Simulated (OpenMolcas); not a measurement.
# Rh⁵⁺ with 4 ligands (oxide): CASSCF and CASPT2 levels and susceptibility

Which state of Rh⁵⁺ lies lowest among these ligands, how large is the field, and what χT follows?

Method: state-averaged CASSCF and CASPT2, spin-orbit coupling by RASSI with atomic mean-field integrals. Code: OpenMolcas 26.06.

## Step 1: The atom as given

| Property | Result |
| --- | --- |
| Species | Rh⁵⁺ (rhodium, Z = 45, 40 electrons) |
| Basis | ANO-RCC-VTZP [7s6p4d2f1g], 124 functions with the ligands |
| Scalar Hamiltonian | DKH2, point nucleus |
| Inactive shells | 1s 2s 2p 3s 3p 3d 4s 4p of the metal, and all ligand shells |
| Active space | 4 electrons in 5 orbitals (4d) |
| Some configurations of this space | 4d⁴ |
| Orbitals | optimised for each spin and parity, averaged over all roots |

Outer shells as boxes (Hund's rule):

4d4
```
4d [↑ ][↑ ][↑ ][↑ ][  ]
```

Rh⁵⁺ is taken with 4 ligands (oxide) in tetrahedron coordination (Td) at 1.69 Å. A charge of +0.75 e stands 3.2 Å behind each ligand. Ligand basis ANO-RCC-VDZP. The distances are assumed, not relaxed.

```xyz
5

Rh    0.0000    0.0000    0.0000
O     0.9757    0.9757    0.9757
O     0.9757   -0.9757   -0.9757
O    -0.9757    0.9757   -0.9757
O    -0.9757   -0.9757    0.9757
```

Each step is its own input file, run in one work folder so that later steps find the files of earlier ones. Labels, J, g values, rates, χT and fits are worked out afterwards by a script from the matrices that RASSI stores.

## Step 2: GATEWAY and SEWARD: basis and integrals

Input file a.inp:

```
&GATEWAY
Coord
5

Rh 0.0 0.0 0.0
O 0.975722 0.975722 0.975722
O 0.975722 -0.975722 -0.975722
O -0.975722 0.975722 -0.975722
O -0.975722 -0.975722 0.975722
Basis=Rh.ANO-RCC-VTZP,O.ANO-RCC-VDZP
Group=NoSym
NoMove
AngMom=0.0 0.0 0.0
AMFI
RICD
XField
4 Angstrom 0
2.823243 2.823243 2.823243 0.750000
2.823243 -2.823243 -2.823243 0.750000
-2.823243 2.823243 -2.823243 0.750000
-2.823243 -2.823243 2.823243 0.750000
&SEWARD
```

Run with:

```bash
$ OMP_NUM_THREADS=1 MOLCAS_MEM=2457 MOLCAS_PROJECT=a pymolcas a.inp > a.log
```

Output:

```text
Basis set label: RH.ANO-RCC...7S6P4D2F1G.

      Electronic valence basis set:
      ------------------
      Associated Effective Charge  45.000000 au
      Associated Actual Charge     45.000000 au
      Nuclear Model: Point charge

      Shell  nPrim  nBasis  Cartesian Spherical Contaminant
         s      21       7        X
         p      18       6        X
         d      13       4                 X
         f       6       2                 X
         g       4       1                 X
                  Relativistic Douglas-Kroll-Hess integrals:
                    - DKH order of Hamiltonian: 2
                    - DKH order of Properties : 0
                  Atomic mean-field integrals
```

## Step 3: CASSCF: quintets, 5 roots

Input file a.inp:

```
&RASSCF
FileOrb=start.orb
Symmetry=1
Spin=5
nActEl=4 0 0
Inactive=38
Ras2=5
CIRoot=5 5 1
SDav=5
CIMx=300
Iter=150 100
PrWF=0.3
OrbListing=Nothing
MaxOrb=0
LevShft=1.0
>>> COPY $Project.JobIph JOB001
```

start.orb holds start orbitals that the driver prepared beforehand, or those of the step before.

Output (excerpt; [...] marks lines left out):

```text
[...]
      Number of active orbitals                  5
[...]
      Spin quantum number                      2.0
[...]
      Active orbitals                            5
[...]
      Number of CSFs                             5
      Number of root(s) required                 5
[...]
      Convergence after 17 iterations
[...]
      Natural orbitals and occupation numbers for root  1
      sym 1:   1.000000   1.000000   1.000000   0.000000   1.000000
      Natural orbitals and occupation numbers for root  2
      sym 1:   1.000000   0.000000   1.000000   1.000000   1.000000
      Natural orbitals and occupation numbers for root  3
      sym 1:  -0.000000   1.000000   1.000000   1.000000   1.000000
::    RASSCF root number  1 Total energy:  -5080.38829944
::    RASSCF root number  2 Total energy:  -5080.38829944
::    RASSCF root number  3 Total energy:  -5080.38829944
::    RASSCF root number  4 Total energy:  -5080.29481271
::    RASSCF root number  5 Total energy:  -5080.29481271
```

## Step 4: CASSCF: triplets, 45 roots

Input file a.inp:

```
&RASSCF
FileOrb=start.orb
Symmetry=1
Spin=3
nActEl=4 0 0
Inactive=38
Ras2=5
CIRoot=45 45 1
SDav=45
CIMx=300
Iter=150 100
PrWF=0.3
OrbListing=Nothing
MaxOrb=0
LevShft=1.0
>>> COPY $Project.JobIph JOB002
```

Run with:

```bash
$ OMP_NUM_THREADS=1 MOLCAS_MEM=2457 MOLCAS_PROJECT=a pymolcas a.inp > a.log
```

Output (excerpt; [...] marks lines left out):

```text
[...]
      Number of active orbitals                  5
[...]
      Spin quantum number                      1.0
[...]
      Active orbitals                            5
[...]
      Number of CSFs                            45
      Number of root(s) required                45
[...]
      Convergence after 14 iterations
[...]
      Natural orbitals and occupation numbers for root  1
      sym 1:   1.942293   0.024191   1.027474   0.938213   0.067829
      Natural orbitals and occupation numbers for root  2
      sym 1:   1.964694   0.959374   1.004887   0.046600   0.024446
      Natural orbitals and occupation numbers for root  3
      sym 1:   1.027296   0.024235   1.942467   0.067614   0.938389
::    RASSCF root number  1 Total energy:  -5080.41672735
::    RASSCF root number  2 Total energy:  -5080.41672735
::    RASSCF root number  3 Total energy:  -5080.41672735
[...]
::    RASSCF root number 27 Total energy:  -5080.24281923
::    RASSCF root number 28 Total energy:  -5080.23921351
::    RASSCF root number 29 Total energy:  -5080.23921351
::    RASSCF root number 30 Total energy:  -5080.23875535
```

## Step 5: Reference wave functions, singlets, 50 roots

Input file a.inp:

```
&RASSCF
FileOrb=start.orb
Symmetry=1
Spin=1
nActEl=4 0 0
Inactive=38
Ras2=5
CIRoot=50 50 1
SDav=50
CIMx=300
Iter=150 100
PrWF=0.3
OrbListing=Nothing
MaxOrb=0
LevShft=1.0
>>> COPY $Project.JobIph JOB003
```

Output (excerpt; [...] marks lines left out):

```text
[...]
      Number of active orbitals                  5
[...]
      Spin quantum number                      0.0
[...]
      Active orbitals                            5
[...]
      Number of CSFs                            50
      Number of root(s) required                50
[...]
      Convergence after 12 iterations
[...]
      Natural orbitals and occupation numbers for root  1
      sym 1:   0.015305   0.015305   1.977043   1.977043   0.015305
      Natural orbitals and occupation numbers for root  2
      sym 1:   0.008049   0.769830   1.760182   1.225850   0.236089
      Natural orbitals and occupation numbers for root  3
      sym 1:   0.009905   0.359826   1.351602   1.634914   0.643752
::    RASSCF root number  1 Total energy:  -5080.48014467
::    RASSCF root number  2 Total energy:  -5080.39698389
::    RASSCF root number  3 Total energy:  -5080.39698389
[...]
::    RASSCF root number 27 Total energy:  -5080.24254890
::    RASSCF root number 28 Total energy:  -5080.21412110
::    RASSCF root number 29 Total energy:  -5080.21212908
::    RASSCF root number 30 Total energy:  -5080.21212908
```

## Step 6: RASSI: spin-orbit coupling between the states

Input file a.inp:

```
&RASSI
NrOfJobIphs=3 5 45 50
1 2 3 4 5
1 2 3 4 5 6 7 8 9 10 11 12 13 14 15 16 17 18 19 20 21 22 23 24 25 26 27
28 29 30 31 32 33 34 35 36 37 38 39 40 41 42 43 44 45
1 2 3 4 5 6 7 8 9 10 11 12 13 14 15 16 17 18 19 20 21 22 23 24 25 26 27
28 29 30 31 32 33 34 35 36 37 38 39 40 41 42 43 44 45 46 47 48 49 50
IphNames
JOB001
JOB002
JOB003
EJob
SpinOrbit
DIPRint=1.0
SOCoupling=1000.0
Subsets=2
Property=9
'ANGMOM' 1 'ANGMOM' 2 'ANGMOM' 3 'MLTPL  1' 1 'MLTPL  1' 2 'MLTPL  1' 3
'AMFI' 1 'AMFI' 2 'AMFI' 3
SOProperty=3
'ANGMOM' 1 'ANGMOM' 2 'ANGMOM' 3
```

Output (excerpt; [...] marks lines left out):

```text
SPIN-FREE ENERGIES:
  (Shifted by EMIN (a.u.) =      -5080.4801446665)
 SF State       Relative EMIN(au)   Rel lowest level(eV)    D:o, cm**(-1)
    51             0.0000000000        0.0000000000              0.0000
     6             0.0634173121        1.7256729732          13918.4912
     7             0.0634173121        1.7256729732          13918.4912
     8             0.0634173121        1.7256729732          13918.4912
     9             0.0718647449        1.9555393310          15772.4884
    10             0.0718647449        1.9555393310          15772.4884
    11             0.0718647449        1.9555393310          15772.4884
    52             0.0831607766        2.2629200134          18251.6808
    53             0.0831607766        2.2629200134          18251.6808
    54             0.0831607766        2.2629200134          18251.6808
[...]
Eigenvalues of complex Hamiltonian:
   -----------------------------------
  (Shifted by EMIN (a.u.) =      -5080.4801446665)
 SO State       Relative EMIN(au)   Rel lowest level(eV)    D:o, cm**(-1)
     1            -0.0017146264        0.0000000000              0.0000
     2             0.0602492900        1.6861240621          13599.5077
     3             0.0607748103        1.7004241980          13714.8461
     4             0.0607748103        1.7004241987          13714.8461
     5             0.0607748103        1.7004241978          13714.8461
     6             0.0629965717        1.7608814056          14202.4663
     7             0.0629965718        1.7608814079          14202.4664
     8             0.0629965717        1.7608814068          14202.4664
     9             0.0631180812        1.7641878474          14229.1346
    10             0.0631180812        1.7641878485          14229.1346
    11             0.0692655151        1.9314680471          15578.3404
[...]
```

These steps took 76 s in all on 1 thread of Arm Neoverse V1, shared host.

Spin-free states, with their symmetry labels:

```tsv
state	degeneracy	E (cm-1)
1A1	1	0
triplet	3	13918
triplet	3	15772
singlet	3	18252
5T2	3	20158
singlet	3	25412
3E	2	31947
triplet	3	32114
triplet	3	32564
triplet	3	36265
1E	2	36384
singlet	1	37127
triplet	3	37532
singlet	3	37915
singlet	1	39391
5E	2	40676
triplet	1	41945
singlet	3	42586
triplet	3	44425
singlet	3	45615
1E	2	45891
singlet	3	50454
triplet	3	52087
1E	2	52146
```

With spin-orbit coupling:

```json
{"E (cm-1)": "0.0", "Degeneracy": "1", "2S+1": "1"}
{"E (cm-1)": "13600", "Degeneracy": "1", "2S+1": "3"}
{"E (cm-1)": "13715", "Degeneracy": "3", "2S+1": "3"}
{"E (cm-1)": "14202", "Degeneracy": "3", "2S+1": "3"}
{"E (cm-1)": "14229", "Degeneracy": "2", "2S+1": "3"}
{"E (cm-1)": "15578", "Degeneracy": "1", "2S+1": "3"}
{"E (cm-1)": "15748", "Degeneracy": "3", "2S+1": "3"}
{"E (cm-1)": "16027", "Degeneracy": "3", "2S+1": "3"}
{"E (cm-1)": "16141", "Degeneracy": "2", "2S+1": "3"}
{"E (cm-1)": "18508", "Degeneracy": "3", "2S+1": "1"}
{"E (cm-1)": "20447", "Degeneracy": "3", "2S+1": "5"}
{"E (cm-1)": "20497", "Degeneracy": "3", "2S+1": "5"}
{"E (cm-1)": "20602", "Degeneracy": "1", "2S+1": "5"}
{"E (cm-1)": "20779", "Degeneracy": "3", "2S+1": "5"}
{"E (cm-1)": "20814", "Degeneracy": "2", "2S+1": "5"}
{"E (cm-1)": "20858", "Degeneracy": "3", "2S+1": "5"}
{"E (cm-1)": "25529", "Degeneracy": "3", "2S+1": "1"}
{"E (cm-1)": "32295", "Degeneracy": "3", "2S+1": "3"}
{"E (cm-1)": "32308", "Degeneracy": "2", "2S+1": "3"}
{"E (cm-1)": "32319", "Degeneracy": "3", "2S+1": "3"}
{"E (cm-1)": "32337", "Degeneracy": "1", "2S+1": "3"}
{"E (cm-1)": "32395", "Degeneracy": "3", "2S+1": "3"}
{"E (cm-1)": "32396", "Degeneracy": "3", "2S+1": "3"}
{"E (cm-1)": "32875", "Degeneracy": "1", "2S+1": "3"}
```

The table of states holds 24 of 43 computed; the rest, higher up, is left out.

Powder χT (cm³ K/mol): 0.00 at 2 K, 0.00 at 5 K, 0.00 at 10 K, 0.00 at 20 K, 0.00 at 50 K, 0.00 at 100 K, 0.01 at 150 K, 0.01 at 200 K, 0.01 at 250 K, 0.01 at 300 K.

A ligand-field fit to the states below 45000 cm-1 gives 10Dq = -19877 cm-1, B = 491 cm-1 and C = 2192 cm-1 (C/B = 4.46), with a deviation of 897 cm-1.

The orbitals of the open shell are 52 to 68 % metal; the Mulliken charge of the metal is +1.62 e.

[end of part 1 of 2]
